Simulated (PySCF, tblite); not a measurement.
# C₅H₂FN: diradical character, part 3 of 4

tblite 0.8.0 and PySCF 2.14.0. Atoms count from 0.

## Step 17: Diradical character: HF/def2-SVP, geometry of multiplicity 1

What the job is given:

```
{"job": {"kind": "bs", "xc": "HF", "basis": "def2-SVP", "rks": true, "grid": 1}, "charge": 0, "high_spin_multiplicity": 3}
C     -1.259109    -1.095747    -0.002534
N     -0.263460    -1.939496    -0.020934
C      0.922627    -1.394261    -0.028927
C      1.224037    -0.046227    -0.019533
C      0.113260     0.802736     0.001039
F      0.290352     2.112762     0.012683
C     -1.184634     0.283120     0.009693
H      2.240014     0.350362    -0.027073
H     -2.055964     0.938739     0.025128
```

Level: HF/def2-SVP high-spin, broken-symmetry and restricted single points, gas phase.

What it wrote:

```text
high-spin state, multiplicity 3
final grid: 89384 points
cycle   1  E = -343.8202294308  dE =  1.991e+00  |g| = 4.890e-01  |ddm| = 2.615e+00
cycle   2  E = -343.9504563191  dE = -1.302e-01  |g| = 2.501e-01  |ddm| = 6.857e-01
cycle   3  E = -343.9798448847  dE = -2.939e-02  |g| = 8.219e-02  |ddm| = 2.898e-01
cycle   4  E = -343.9869174630  dE = -7.073e-03  |g| = 3.350e-02  |ddm| = 1.534e-01
cycle   5  E = -343.9888551325  dE = -1.938e-03  |g| = 2.205e-02  |ddm| = 6.729e-02
cycle   6  E = -343.9901803815  dE = -1.325e-03  |g| = 1.768e-02  |ddm| = 4.953e-02
cycle   7  E = -343.9914071415  dE = -1.227e-03  |g| = 1.595e-02  |ddm| = 5.030e-02
cycle   8  E = -343.9926073015  dE = -1.200e-03  |g| = 1.551e-02  |ddm| = 5.051e-02
cycle   9  E = -343.9938763188  dE = -1.269e-03  |g| = 1.524e-02  |ddm| = 5.381e-02
cycle  10  E = -343.9977756179  dE = -3.899e-03  |g| = 1.308e-02  |ddm| = 1.788e-01
cycle  11  E = -344.0004342020  dE = -2.659e-03  |g| = 1.041e-02  |ddm| = 3.556e-01
cycle  12  E = -343.9986176712  dE =  1.817e-03  |g| = 1.192e-02  |ddm| = 3.100e-01
cycle  13  E = -344.0007385972  dE = -2.121e-03  |g| = 3.984e-03  |ddm| = 1.726e-01
cycle  14  E = -344.0009077123  dE = -1.691e-04  |g| = 9.997e-04  |ddm| = 4.820e-02
cycle  15  E = -344.0009139566  dE = -6.244e-06  |g| = 3.317e-04  |ddm| = 1.384e-02
cycle  16  E = -344.0009138763  dE =  8.037e-08  |g| = 2.764e-04  |ddm| = 6.263e-03
cycle  17  E = -344.0009143292  dE = -4.529e-07  |g| = 1.527e-04  |ddm| = 5.262e-03
cycle  18  E = -344.0009145122  dE = -1.830e-07  |g| = 2.638e-05  |ddm| = 2.094e-03
cycle  19  E = -344.0009145110  dE =  1.251e-09  |g| = 2.543e-05  |ddm| = 6.002e-04
converged SCF energy = -344.0009145110

broken-symmetry state, M_S = 0, start: spins of the second site flipped
final grid: 41264 points
cycle   1  E = -343.9833500700  dE = -8.033e-03  |g| = 3.096e-02  |ddm| = 1.600e-01
cycle   2  E = -343.9845628286  dE = -1.213e-03  |g| = 1.409e-02  |ddm| = 5.206e-02
cycle   3  E = -343.9850112974  dE = -4.485e-04  |g| = 8.383e-03  |ddm| = 3.248e-02
cycle   4  E = -343.9851407450  dE = -1.294e-04  |g| = 4.061e-03  |ddm| = 1.750e-02
cycle   5  E = -343.9851901834  dE = -4.944e-05  |g| = 1.766e-03  |ddm| = 1.434e-02
cycle   6  E = -343.9851963988  dE = -6.215e-06  |g| = 8.127e-04  |ddm| = 4.110e-03
cycle   7  E = -343.9851987783  dE = -2.380e-06  |g| = 4.012e-04  |ddm| = 3.001e-03
cycle   8  E = -343.9851992163  dE = -4.380e-07  |g| = 1.798e-04  |ddm| = 1.255e-03
cycle   9  E = -343.9851993343  dE = -1.179e-07  |g| = 4.826e-05  |ddm| = 8.756e-04
cycle  10  E = -343.9851993409  dE = -6.592e-09  |g| = 2.553e-05  |ddm| = 1.710e-04
converged SCF energy = -343.9851993409

<S^2> high spin = 2.6269, broken symmetry = 1.0178
E(HS) - E(BS) = -3449.08 cm-1
J_noodleman = 3449.08 cm-1
J_unprojected = 1724.54 cm-1
J_yamaguchi = 2143.40 cm-1

restricted closed-shell singlet
final grid: 41264 points
cycle   1  E = -343.8373769112  dE = -3.023e-02  |g| = 9.136e-02  |ddm| = 5.410e-01
cycle   2  E = -343.8411219416  dE = -3.745e-03  |g| = 5.160e-02  |ddm| = 2.119e-01
cycle   3  E = -343.8419194598  dE = -7.975e-04  |g| = 3.141e-02  |ddm| = 7.549e-02
cycle   4  E = -343.8422270508  dE = -3.076e-04  |g| = 2.260e-02  |ddm| = 6.678e-02
cycle   5  E = -343.8423853389  dE = -1.583e-04  |g| = 4.386e-03  |ddm| = 2.967e-02
cycle   6  E = -343.8424042911  dE = -1.895e-05  |g| = 1.997e-03  |ddm| = 1.273e-02
cycle   7  E = -343.8424079439  dE = -3.653e-06  |g| = 7.768e-04  |ddm| = 5.579e-03
cycle   8  E = -343.8424086582  dE = -7.144e-07  |g| = 2.964e-04  |ddm| = 2.475e-03
cycle   9  E = -343.8424087424  dE = -8.415e-08  |g| = 1.068e-04  |ddm| = 9.040e-04
cycle  10  E = -343.8424087549  dE = -1.247e-08  |g| = 5.188e-05  |ddm| = 3.380e-04
cycle  11  E = -343.8424087578  dE = -2.928e-09  |g| = 3.377e-05  |ddm| = 1.870e-04
converged SCF energy = -343.8424087578
```

Run time: 4 s. Hardware: 1 thread of Arm Neoverse N1, shared host.

The high-spin determinant is itself spin-contaminated (⟨S²⟩ 2.63 against 2.00), which the projection doesn't allow for.

In short:

| quantity | value |
| --- | --- |
| J (Yamaguchi) | 2143 cm⁻¹ |
| low less high spin, projected | 16.1 kcal/mol |
| closed shell less high spin (no spin gap: the broken-symmetry state lies far lower) | 99.5 kcal/mol |

## Step 18: Diradical character: PBE0/def2-SVP, geometry of multiplicity 1

The job, as its differences from that of step 17:

```diff
@@ -1,2 +1,2 @@
-{"job": {"kind": "bs", "xc": "HF", "basis": "def2-SVP", "rks": true, "grid": 1}, "charge": 0, "high_spin_multiplicity": 3}
+{"job": {"kind": "bs", "xc": "PBE0", "basis": "def2-SVP", "rks": true, "grid": 1}, "charge": 0, "high_spin_multiplicity": 3}
 C     -1.259109    -1.095747    -0.002534
```

With the program's defaults for keys left out, this is: PBE0/def2-SVP high-spin, broken-symmetry and restricted single points, gas phase.

What it wrote:

```text
high-spin state, multiplicity 3
final grid: 41264 points
cycle   1  E = -345.5118513225  dE = -4.011e-02  |g| = 9.647e-02  |ddm| = 5.978e-01
cycle   2  E = -345.5173140972  dE = -5.463e-03  |g| = 1.178e-01  |ddm| = 2.319e-01
cycle   3  E = -345.5238390200  dE = -6.525e-03  |g| = 3.216e-02  |ddm| = 1.147e-01
cycle   4  E = -345.5261504389  dE = -2.311e-03  |g| = 2.499e-02  |ddm| = 8.345e-02
cycle   5  E = -345.5279322312  dE = -1.782e-03  |g| = 1.788e-02  |ddm| = 1.038e-01
cycle   6  E = -345.5283534164  dE = -4.212e-04  |g| = 3.375e-03  |ddm| = 4.912e-02
cycle   7  E = -345.5283900957  dE = -3.668e-05  |g| = 1.296e-03  |ddm| = 1.685e-02
cycle   8  E = -345.5283936360  dE = -3.540e-06  |g| = 6.748e-04  |ddm| = 5.791e-03
cycle   9  E = -345.5283939473  dE = -3.113e-07  |g| = 3.093e-04  |ddm| = 9.934e-04
cycle  10  E = -345.5283940552  dE = -1.079e-07  |g| = 5.805e-05  |ddm| = 7.894e-04
cycle  11  E = -345.5283940597  dE = -4.540e-09  |g| = 2.756e-05  |ddm| = 1.766e-04
converged SCF energy = -345.5283940597

broken-symmetry state, M_S = 0, start: spins of the second site flipped
final grid: 41264 points
cycle   1  E = -345.5239914373  dE = -3.434e-03  |g| = 2.209e-02  |ddm| = 1.555e-01
cycle   2  E = -345.5239035869  dE =  8.785e-05  |g| = 3.188e-02  |ddm| = 5.936e-02
cycle   3  E = -345.5243718528  dE = -4.683e-04  |g| = 6.890e-03  |ddm| = 3.254e-02
cycle   4  E = -345.5244039072  dE = -3.205e-05  |g| = 3.800e-03  |ddm| = 1.245e-02
cycle   5  E = -345.5244142922  dE = -1.039e-05  |g| = 1.197e-03  |ddm| = 6.147e-03
cycle   6  E = -345.5244156768  dE = -1.385e-06  |g| = 3.771e-04  |ddm| = 2.414e-03
cycle   7  E = -345.5244158105  dE = -1.337e-07  |g| = 1.519e-04  |ddm| = 8.414e-04
cycle   8  E = -345.5244158255  dE = -1.495e-08  |g| = 5.499e-05  |ddm| = 2.298e-04
cycle   9  E = -345.5244158282  dE = -2.751e-09  |g| = 2.047e-05  |ddm| = 9.844e-05
converged SCF energy = -345.5244158282

<S^2> high spin = 2.0214, broken symmetry = 0.9999
E(HS) - E(BS) = -873.12 cm-1
J_noodleman = 873.12 cm-1
J_unprojected = 436.56 cm-1
J_yamaguchi = 854.74 cm-1

restricted closed-shell singlet
final grid: 41264 points
cycle   1  E = -345.4484444319  dE =  5.028e-03  |g| = 2.711e-01  |ddm| = 6.948e-01
cycle   2  E = -345.3107981272  dE =  1.376e-01  |g| = 7.442e-01  |ddm| = 1.137e+00
cycle   3  E = -345.3813187996  dE = -7.052e-02  |g| = 5.298e-01  |ddm| = 1.419e+00
cycle   4  E = -345.4654423343  dE = -8.412e-02  |g| = 3.113e-02  |ddm| = 7.017e-01
cycle   5  E = -345.4654687117  dE = -2.638e-05  |g| = 2.766e-02  |ddm| = 5.549e-02
cycle   6  E = -345.4656955765  dE = -2.269e-04  |g| = 5.062e-03  |ddm| = 3.787e-02
cycle   7  E = -345.4656971021  dE = -1.526e-06  |g| = 4.817e-03  |ddm| = 7.011e-03
cycle   8  E = -345.4656997573  dE = -2.655e-06  |g| = 3.791e-03  |ddm| = 2.394e-03
cycle   9  E = -345.4657023265  dE = -2.569e-06  |g| = 2.344e-03  |ddm| = 1.703e-03
cycle  10  E = -345.4657038250  dE = -1.498e-06  |g| = 4.660e-04  |ddm| = 1.842e-03
cycle  11  E = -345.4657038762  dE = -5.115e-08  |g| = 1.983e-04  |ddm| = 6.537e-04
cycle  12  E = -345.4657038861  dE = -9.914e-09  |g| = 4.063e-05  |ddm| = 1.886e-04
converged SCF energy = -345.4657038861
```

It took 16 s on 1 thread of Arm Neoverse N1, shared host.

From this job:

| quantity | value |
| --- | --- |
| J (Yamaguchi) | 855 cm⁻¹ |
| low less high spin, projected | 4.9 kcal/mol |
| closed shell less high spin (no spin gap: the broken-symmetry state lies far lower) | 39.3 kcal/mol |

## Step 19: Diradical character: PBE/def2-SVP, geometry of multiplicity 1

The job, as its differences from that of step 18:

```diff
@@ -1,2 +1,2 @@
-{"job": {"kind": "bs", "xc": "PBE0", "basis": "def2-SVP", "rks": true, "grid": 1}, "charge": 0, "high_spin_multiplicity": 3}
+{"job": {"kind": "bs", "xc": "PBE", "basis": "def2-SVP", "rks": true, "grid": 1}, "charge": 0, "high_spin_multiplicity": 3}
 C     -1.259109    -1.095747    -0.002534
```

Method: PBE/def2-SVP high-spin, broken-symmetry and restricted single points, gas phase.

What it wrote:

```text
high-spin state, multiplicity 3
final grid: 41264 points
cycle   1  E = -345.4998552755  dE = -6.817e-02  |g| = 1.748e-01  |ddm| = 9.848e-01
cycle   2  E = -345.4764126669  dE =  2.344e-02  |g| = 3.302e-01  |ddm| = 5.365e-01
cycle   3  E = -345.5187299121  dE = -4.232e-02  |g| = 5.045e-02  |ddm| = 3.142e-01
cycle   4  E = -345.5197112335  dE = -9.813e-04  |g| = 4.065e-02  |ddm| = 8.732e-02
cycle   5  E = -345.5207740553  dE = -1.063e-03  |g| = 1.942e-02  |ddm| = 6.437e-02
cycle   6  E = -345.5211170955  dE = -3.430e-04  |g| = 7.222e-03  |ddm| = 4.550e-02
cycle   7  E = -345.5211469689  dE = -2.987e-05  |g| = 3.447e-03  |ddm| = 1.373e-02
cycle   8  E = -345.5211531455  dE = -6.177e-06  |g| = 7.557e-04  |ddm| = 3.985e-03
cycle   9  E = -345.5211533178  dE = -1.723e-07  |g| = 5.898e-04  |ddm| = 1.362e-03
cycle  10  E = -345.5211534968  dE = -1.791e-07  |g| = 9.524e-05  |ddm| = 5.820e-04
cycle  11  E = -345.5211534992  dE = -2.361e-09  |g| = 9.539e-05  |ddm| = 2.294e-04
converged SCF energy = -345.5211534992

broken-symmetry state, M_S = 0, start: spins of the second site flipped
final grid: 41264 points
cycle   1  E = -345.5171806542  dE = -2.111e-03  |g| = 3.899e-02  |ddm| = 2.194e-01
cycle   2  E = -345.5104555149  dE =  6.725e-03  |g| = 1.227e-01  |ddm| = 2.049e-01
cycle   3  E = -345.5179980575  dE = -7.543e-03  |g| = 8.771e-03  |ddm| = 1.376e-01
cycle   4  E = -345.5180199174  dE = -2.186e-05  |g| = 5.714e-03  |ddm| = 1.449e-02
cycle   5  E = -345.5180393080  dE = -1.939e-05  |g| = 1.495e-03  |ddm| = 8.572e-03
cycle   6  E = -345.5180409658  dE = -1.658e-06  |g| = 4.412e-04  |ddm| = 2.694e-03
cycle   7  E = -345.5180410727  dE = -1.069e-07  |g| = 1.628e-04  |ddm| = 7.305e-04
cycle   8  E = -345.5180410811  dE = -8.385e-09  |g| = 9.924e-05  |ddm| = 2.639e-04
converged SCF energy = -345.5180410811

<S^2> high spin = 2.0116, broken symmetry = 0.9922
E(HS) - E(BS) = -683.10 cm-1
J_noodleman = 683.10 cm-1
J_unprojected = 341.55 cm-1
J_yamaguchi = 670.14 cm-1

restricted closed-shell singlet
final grid: 41264 points
cycle   1  E = -345.0297838107  dE =  4.409e-01  |g| = 1.254e+00  |ddm| = 2.721e+00
cycle   2  E = -343.6821034076  dE =  1.348e+00  |g| = 2.747e+00  |ddm| = 3.917e+00
cycle   3  E = -345.0156357382  dE = -1.334e+00  |g| = 1.177e+00  |ddm| = 2.992e+00
cycle   4  E = -344.6978478867  dE =  3.178e-01  |g| = 1.471e+00  |ddm| = 2.742e+00
cycle   5  E = -345.3757490826  dE = -6.779e-01  |g| = 5.675e-01  |ddm| = 1.352e+00
cycle   6  E = -345.3713511473  dE =  4.398e-03  |g| = 5.118e-01  |ddm| = 1.963e+00
cycle   7  E = -345.2487572666  dE =  1.226e-01  |g| = 7.253e-01  |ddm| = 2.589e+00
cycle   8  E = -345.3438015959  dE = -9.504e-02  |g| = 5.916e-01  |ddm| = 6.833e-01
cycle   9  E = -345.3316270305  dE =  1.217e-02  |g| = 6.103e-01  |ddm| = 9.138e-02
cycle  10  E = -345.2965740423  dE =  3.505e-02  |g| = 6.359e-01  |ddm| = 1.354e+00
cycle  11  E = -345.4637901978  dE = -1.672e-01  |g| = 2.401e-01  |ddm| = 2.552e+00
cycle  12  E = -345.3184673878  dE =  1.453e-01  |g| = 5.928e-01  |ddm| = 2.254e+00
cycle  13  E = -345.3581216410  dE = -3.965e-02  |g| = 5.442e-01  |ddm| = 4.821e-01
cycle  14  E = -345.3945464230  dE = -3.642e-02  |g| = 4.842e-01  |ddm| = 4.920e-01
cycle  15  E = -345.3108504849  dE =  8.370e-02  |g| = 6.125e-01  |ddm| = 1.964e+00
cycle  16  E = -345.3286715352  dE = -1.782e-02  |g| = 5.755e-01  |ddm| = 2.706e+00
cycle  17  E = -345.4761276024  dE = -1.475e-01  |g| = 1.438e-01  |ddm| = 2.414e+00
cycle  18  E = -345.3109554405  dE =  1.652e-01  |g| = 5.998e-01  |ddm| = 2.503e+00
cycle  19  E = -345.3642265676  dE = -5.327e-02  |g| = 5.448e-01  |ddm| = 7.295e-01
cycle  20  E = -345.3180726159  dE =  4.615e-02  |g| = 5.897e-01  |ddm| = 6.394e-01
cycle  21  E = -345.3858234303  dE = -6.775e-02  |g| = 4.941e-01  |ddm| = 2.768e+00
cycle  22  E = -345.3062846557  dE =  7.954e-02  |g| = 5.956e-01  |ddm| = 1.469e+00
cycle  23  E = -345.3576378058  dE = -5.135e-02  |g| = 5.589e-01  |ddm| = 2.124e+00
cycle  24  E = -345.3787379080  dE = -2.110e-02  |g| = 5.258e-01  |ddm| = 2.584e-01
cycle  25  E = -345.3907805198  dE = -1.204e-02  |g| = 5.102e-01  |ddm| = 3.059e-01
cycle  26  E = -345.3409657811  dE =  4.981e-02  |g| = 5.706e-01  |ddm| = 2.479e+00
cycle  27  E = -345.3553547597  dE = -1.439e-02  |g| = 5.520e-01  |ddm| = 1.394e-01
cycle  28  E = -345.2932320836  dE =  6.212e-02  |g| = 6.823e-01  |ddm| = 2.422e+00
cycle  29  E = -345.3195108860  dE = -2.628e-02  |g| = 5.950e-01  |ddm| = 3.493e-01
cycle  30  E = -345.4778769763  dE = -1.584e-01  |g| = 1.313e-01  |ddm| = 1.717e+00
cycle  31  E = -345.3548450107  dE =  1.230e-01  |g| = 5.452e-01  |ddm| = 2.629e+00
cycle  32  E = -345.3639135362  dE = -9.069e-03  |g| = 5.379e-01  |ddm| = 1.457e-01
cycle  33  E = -345.3789562741  dE = -1.504e-02  |g| = 5.220e-01  |ddm| = 2.478e-01
cycle  34  E = -345.3699787312  dE =  8.978e-03  |g| = 5.291e-01  |ddm| = 1.770e-01
cycle  35  E = -345.3778076063  dE = -7.829e-03  |g| = 5.208e-01  |ddm| = 1.399e-01
SCF not converged, last energy = -345.3778076063
restart with level shift 0.3
final grid: 41264 points
cycle   1  E = -345.4736397675  dE = -2.927e-03  |g| = 2.011e-01  |ddm| = 5.295e-01
cycle   2  E = -345.4711272778  dE =  2.512e-03  |g| = 2.316e-01  |ddm| = 3.314e-01
cycle   3  E = -345.4810630875  dE = -9.936e-03  |g| = 6.562e-02  |ddm| = 1.433e-01
cycle   4  E = -345.4820505429  dE = -9.875e-04  |g| = 1.604e-02  |ddm| = 5.879e-02
cycle   5  E = -345.4821367616  dE = -8.622e-05  |g| = 6.043e-03  |ddm| = 2.350e-02
cycle   6  E = -345.4821501585  dE = -1.340e-05  |g| = 3.003e-03  |ddm| = 7.467e-03
cycle   7  E = -345.4821538853  dE = -3.727e-06  |g| = 1.402e-03  |ddm| = 4.018e-03
cycle   8  E = -345.4821549843  dE = -1.099e-06  |g| = 6.273e-04  |ddm| = 2.346e-03
cycle   9  E = -345.4821553263  dE = -3.419e-07  |g| = 3.647e-04  |ddm| = 1.298e-03
cycle  10  E = -345.4821554781  dE = -1.518e-07  |g| = 2.457e-04  |ddm| = 8.913e-04
...
cycle  15  E = -345.4821556715  dE = -1.455e-08  |g| = 1.309e-04  |ddm| = 2.659e-04
cycle  16  E = -345.4821556858  dE = -1.438e-08  |g| = 8.872e-05  |ddm| = 2.518e-04
cycle  17  E = -345.4821556900  dE = -4.130e-09  |g| = 1.424e-04  |ddm| = 1.926e-04
cycle  18  E = -345.4821556861  dE =  3.888e-09  |g| = 2.253e-04  |ddm| = 1.438e-04
cycle  19  E = -345.4821556919  dE = -5.781e-09  |g| = 2.108e-04  |ddm| = 1.235e-04
cycle  20  E = -345.4821556934  dE = -1.515e-09  |g| = 2.234e-04  |ddm| = 9.928e-05
cycle  21  E = -345.4821556903  dE =  3.106e-09  |g| = 2.610e-04  |ddm| = 8.004e-05
cycle  22  E = -345.4821556911  dE = -8.553e-10  |g| = 2.655e-04  |ddm| = 6.072e-05
cycle  23  E = -345.4821557119  dE = -2.073e-08  |g| = 9.862e-05  |ddm| = 2.245e-04
cycle  24  E = -345.4821557176  dE = -5.782e-09  |g| = 3.301e-05  |ddm| = 1.658e-04
level shift removed, Fock matrix diagonalised once more
converged SCF energy = -345.4821557176
```

Wall time 51 s (1 thread of Arm Neoverse N1, shared host).

Key values:

| quantity | value |
| --- | --- |
| J (Yamaguchi) | 670 cm⁻¹ |
| low less high spin, projected | 3.9 kcal/mol |
| closed shell less high spin (no spin gap: the broken-symmetry state lies far lower) | 24.5 kcal/mol |

## Step 20: Diradical character: MN15/6-31G, geometry of multiplicity 1

The job, as its differences from that of step 19:

```diff
@@ -1,2 +1,2 @@
-{"job": {"kind": "bs", "xc": "PBE", "basis": "def2-SVP", "rks": true, "grid": 1}, "charge": 0, "high_spin_multiplicity": 3}
+{"job": {"kind": "bs", "xc": "MN15", "basis": "6-31G", "rks": true, "grid": 2, "x2c": false}, "charge": 0, "high_spin_multiplicity": 3}
 C     -1.259109    -1.095747    -0.002534
```

Level: MN15/6-31G high-spin, broken-symmetry and restricted single points, gas phase.

What it wrote:

```text
high-spin state, multiplicity 3
coarse grid: 41264 points
cycle   1  E = -345.5889903005  dE =  1.629e+00  |g| = 3.772e-01  |ddm| = 2.547e+00
cycle   2  E = -345.5710974955  dE =  1.789e-02  |g| = 5.049e-01  |ddm| = 8.914e-01
cycle   3  E = -345.6630077710  dE = -9.191e-02  |g| = 5.097e-02  |ddm| = 4.798e-01
cycle   4  E = -345.6641080902  dE = -1.100e-03  |g| = 3.954e-02  |ddm| = 8.887e-02
cycle   5  E = -345.6651449081  dE = -1.037e-03  |g| = 1.278e-02  |ddm| = 5.865e-02
cycle   6  E = -345.6653217118  dE = -1.768e-04  |g| = 7.198e-03  |ddm| = 2.298e-02
cycle   7  E = -345.6654253834  dE = -1.037e-04  |g| = 2.958e-03  |ddm| = 1.840e-02
cycle   8  E = -345.6654729956  dE = -4.761e-05  |g| = 1.238e-03  |ddm| = 1.791e-02
cycle   9  E = -345.6654793039  dE = -6.308e-06  |g| = 5.527e-04  |ddm| = 6.038e-03
final grid: 89384 points
cycle  10  E = -345.6657674657  dE = -9.568e-07  |g| = 4.633e-04  |ddm| = 1.961e-03
cycle  11  E = -345.6657677625  dE = -2.968e-07  |g| = 4.935e-04  |ddm| = 1.228e-03
cycle  12  E = -345.6657679439  dE = -1.813e-07  |g| = 1.898e-04  |ddm| = 6.013e-04
cycle  13  E = -345.6657680860  dE = -1.421e-07  |g| = 1.474e-04  |ddm| = 7.424e-04
cycle  14  E = -345.6657681413  dE = -5.535e-08  |g| = 7.256e-05  |ddm| = 6.002e-04
cycle  15  E = -345.6657681480  dE = -6.683e-09  |g| = 2.184e-05  |ddm| = 1.649e-04
converged SCF energy = -345.6657681480

broken-symmetry state, M_S = 0, start: spins of the second site flipped
final grid: 89384 points
cycle   1  E = -345.6611822833  dE = -1.988e-03  |g| = 1.338e-02  |ddm| = 1.323e-01
cycle   2  E = -345.6614269558  dE = -2.447e-04  |g| = 1.238e-02  |ddm| = 4.284e-02
cycle   3  E = -345.6615168125  dE = -8.986e-05  |g| = 6.674e-03  |ddm| = 1.669e-02
cycle   4  E = -345.6615711835  dE = -5.437e-05  |g| = 1.538e-03  |ddm| = 1.923e-02
cycle   5  E = -345.6615735238  dE = -2.340e-06  |g| = 7.364e-04  |ddm| = 3.599e-03
cycle   6  E = -345.6615740651  dE = -5.412e-07  |g| = 1.826e-04  |ddm| = 1.588e-03
cycle   7  E = -345.6615741073  dE = -4.228e-08  |g| = 4.709e-05  |ddm| = 4.386e-04
cycle   8  E = -345.6615741160  dE = -8.690e-09  |g| = 3.733e-05  |ddm| = 2.371e-04
converged SCF energy = -345.6615741160

<S^2> high spin = 2.0265, broken symmetry = 1.0058
E(HS) - E(BS) = -920.48 cm-1
J_noodleman = 920.48 cm-1
J_unprojected = 460.24 cm-1
J_yamaguchi = 901.76 cm-1

restricted closed-shell singlet
final grid: 89384 points
cycle   1  E = -345.5861830498  dE =  5.269e-03  |g| = 2.637e-01  |ddm| = 6.387e-01
cycle   2  E = -345.4693028726  dE =  1.169e-01  |g| = 6.885e-01  |ddm| = 9.994e-01
cycle   3  E = -345.5736679070  dE = -1.044e-01  |g| = 3.206e-01  |ddm| = 1.012e+00
cycle   4  E = -345.6028258743  dE = -2.916e-02  |g| = 1.653e-02  |ddm| = 3.526e-01
cycle   5  E = -345.6028448034  dE = -1.893e-05  |g| = 1.486e-02  |ddm| = 3.250e-02
cycle   6  E = -345.6029115611  dE = -6.676e-05  |g| = 3.152e-03  |ddm| = 2.096e-02
cycle   7  E = -345.6029135851  dE = -2.024e-06  |g| = 2.350e-03  |ddm| = 4.033e-03
cycle   8  E = -345.6029146741  dE = -1.089e-06  |g| = 1.695e-03  |ddm| = 2.191e-03
cycle   9  E = -345.6029154482  dE = -7.741e-07  |g| = 1.060e-03  |ddm| = 2.298e-03
cycle  10  E = -345.6029158920  dE = -4.438e-07  |g| = 5.019e-04  |ddm| = 2.648e-03
cycle  11  E = -345.6029160142  dE = -1.222e-07  |g| = 1.055e-04  |ddm| = 1.846e-03
cycle  12  E = -345.6029160163  dE = -2.119e-09  |g| = 8.560e-05  |ddm| = 1.587e-04
converged SCF energy = -345.6029160163
```

Wall time 28 s (1 thread of Arm Neoverse N1, shared host).

Key values:

| quantity | value |
| --- | --- |
| J (Yamaguchi) | 902 cm⁻¹ |
| low less high spin, projected | 5.2 kcal/mol |
| closed shell less high spin (no spin gap: the broken-symmetry state lies far lower) | 39.4 kcal/mol |

(Part 3 of 4 ends here.)
